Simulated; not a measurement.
# Ta2CS2: the cost of one run

Program: an electronic-structure code. Level of theory: DFT PBE+D3(BJ), scalar-relativistic, plane waves, PAW. These are calculated values, not measurements.

### 1 The starting structure

It takes space group P-3m1 (No. 164, trigonal). Conventional cell: a = 3.252 Å, b = 3.252 Å, c = 23.260 Å, α = 90.00°, β = 90.00°, γ = 120.00°. Ta (site symmetry 3m) is surrounded by 3 C at 2.29 Å and 3 S at 2.61 Å. C (site symmetry -3m) is surrounded by 6 Ta at 2.29 Å. S (site symmetry 3m) is surrounded by 3 Ta at 2.61 Å.

Structure file:

```cif
data_structure
_symmetry_space_group_name_H-M 'P-3m1'
_symmetry_Int_Tables_number 164
_cell_length_a 3.2518
_cell_length_b 3.2518
_cell_length_c 23.2602
_cell_angle_alpha 90.000
_cell_angle_beta 90.000
_cell_angle_gamma 120.000
_cell_volume 213.01
loop_
_atom_site_label
_atom_site_type_symbol
_atom_site_symmetry_multiplicity
_atom_site_Wyckoff_symbol
_atom_site_fract_x
_atom_site_fract_y
_atom_site_fract_z
_atom_site_occupancy
Ta1 Ta 2 d 0.33333 0.66667 0.55637 1
C1 C 1 b 0.00000 0.00000 0.50000 1
S1 S 2 c 0.00000 0.00000 0.63457 1
```

Free-standing sheet.

### 2 Relaxing the sheet and its cell in the plane

Contents of input.yaml:

```yaml
crystal:
  lattice:
    - [3.2518, 0.0, 0.0]
    - [-1.6259, 2.81614141, 0.0]
    - [0.0, 0.0, 23.2602170393]
  atoms:
    - { symbol: Ta, position: [0.33333333, 0.66666667, 0.5563728966] }
    - { symbol: Ta, position: [0.66666667, 0.33333333, 0.4436271034] }
    - { symbol: C, position: [0.0, 0.0, 0.5] }
    - { symbol: S, position: [0.0, 0.0, 0.634569188] }
    - { symbol: S, position: [0.0, 0.0, 0.365430812] }
basis:
  ecutwfc: 420
  fft_grid_basis: typed
kpoints:
  mp_grid: { grid: [12, 12, 1] }
hamiltonian:
  xc: pbe
  dispersion: d3bj
scf:
  occupations: { method: gaussian, width: 0.05 }
output:
  forces: true
  eigenvalues: true
  stress: true
efield:
  axis: 3
  dipole_correction: true
  ramp_width: 0.04
relax:
  adjacent_minimum: "off"
  f_tol: 0.02
  max_steps: 60
  cell: { fix: [c, alpha, beta], stress_tol: 0.05 }
```

Run with:

```
> dft run input.yaml --threads 1 --pin off --max-ram 2211MiB --backend cpu --events-out ev --progress --plain --runs-dir out
```

Q: Estimate wall time and peak memory on 1 thread of AMD EPYC 7R43 (Zen 3), shared host.

About 60 s, with a peak of 0.58 GiB.
